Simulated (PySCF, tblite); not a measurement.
**C₈H₅BrO₂: geometry, infrared bands and NMR shifts**

Aim: predict the infrared bands and NMR shifts of C₈H₅BrO₂ (`O=Cc1cccc(C(=O)Br)c1`).

Programs: tblite 0.8.0 and PySCF 2.14.0, with density-fitted response routines of our own. Each step states its level of theory. These are calculated values for one molecule in the gas phase, unless marked as measured. Atoms count from 0, in the outputs and in this text.

### 1 The starting structure

16 atoms, charge 0, multiplicity 1; geometry from: force field or distance geometry start.

Bonds of the start (Å): O0–C1 1.27, C1–C2 1.49, C2–C3 1.39, C3–C4 1.38, C4–C5 1.37, C5–C6 1.39, C6–C7 1.47, C7–O8 1.29, C7–Br9 1.92, C6–C10 1.41, C10–C2 1.39, C1–H11 1.09, C3–H12 1.09, C4–H13 1.08, C5–H14 1.09, C10–H15 1.07.

### 2 Geometry optimisation with GFN2-xTB

Job settings and geometry (Å):

```
{"job": {"kind": "relax", "xc": "GFN2-xTB", "basis": "xTB"}, "charge": 0, "multiplicity": 1}
O     -2.330300    -2.402600    -0.542200
C     -2.411900    -1.160300    -0.307500
C     -1.183300    -0.348300    -0.098800
C     -1.360500     1.011000     0.152700
C     -0.219000     1.759300     0.349900
C      1.050200     1.248600     0.272200
C      1.198200    -0.105000     0.005200
C      2.512900    -0.748800    -0.080000
O      2.581000    -2.008600    -0.330100
Br     4.112800     0.280100     0.169000
C      0.073900    -0.927300    -0.185300
H     -3.402400    -0.715000    -0.232600
H     -2.368300     1.431800     0.229300
H     -0.370500     2.814000     0.545000
H      1.945700     1.857500     0.420000
H      0.163800    -1.977700    -0.378300
```

Command:

```console
OMP_NUM_THREADS=1 python probes_run.py task.json out
```

This one command runs all jobs of the session in turn.

**Question.** This job is followed by: GFN2-xTB harmonic vibrations, gas phase; GIAO PBE0/pcSseg-1 NMR shielding, non-relativistic, gas phase. What will the session give for the following? strongest single infrared mode (GFN2-xTB); zero-point energy (GFN2-xTB); ¹³C shifts against TMS (PBE0/pcSseg-1); ¹H shifts against TMS (PBE0/pcSseg-1); ¹⁷O shifts against H2O (PBE0/pcSseg-1); ⁷⁹Br shifts against HBr (PBE0/pcSseg-1).

As calculated:

```
                                 quantity                                                       value
strongest single infrared mode (GFN2-xTB)                                       1817 cm⁻¹, 445 km/mol
             zero-point energy (GFN2-xTB)                                               66.0 kcal/mol
   ¹³C shifts against TMS (PBE0/pcSseg-1)  194.3, 184.3, 148.0, 145.6, 141.1, 137.9, 137.4, 135.0 ppm
    ¹H shifts against TMS (PBE0/pcSseg-1)                           10.28, 9.24, 9.18, 8.16, 8.06 ppm
   ¹⁷O shifts against H2O (PBE0/pcSseg-1)                                            676.3, 607.4 ppm
  ⁷⁹Br shifts against HBr (PBE0/pcSseg-1)                                                     943 ppm
```

In words: Relaxing lowered the energy by 0.636 eV in 27 steps; the close pair that moved most is C7–O8, from 1.286 to 1.183 Å. All 42 modes are real, so the xTB geometry is a minimum. The strongest single mode, at 1817 cm⁻¹, moves mainly C7 and O8. GFN2-xTB is a fitted tight-binding method: band positions and strengths are rough. Its intensities can rank the bands wrongly. C7 stands next to heavy halogen, whose spin-orbit shielding this run leaves out, so the computed shift lies too far downfield, most of all for carbon beside Br or I. C1 (aldehyde carbonyl carbon) lies farthest downfield among carbon, at 194.3 ppm; the double bond to the heteroatom, with no lone-pair donor beside it, deshields it most. The most deshielded hydrogen is H11 (hydrogen on an aldehyde carbonyl carbon), at 10.28 ppm: deshielded by the polar, anisotropic C=O bond. At PBE0/pcSseg-1: The largest span, 2043 ppm, is at Br9, where the paramagnetic term is -1444 ppm. NICS(1)zz of -26 ppm above the planar ring from C2 marks a diatropic (aromatic) ring current. Spin-orbit coupling is left out, which matters for shieldings and couplings at and beside the heavy atoms.

Wall-clock, with 16 atoms in the input: PBE0/pcSseg-1 NMR shielding in PySCF, 56 s, on one thread of Arm Neoverse V1. The hosts were shared with other jobs.
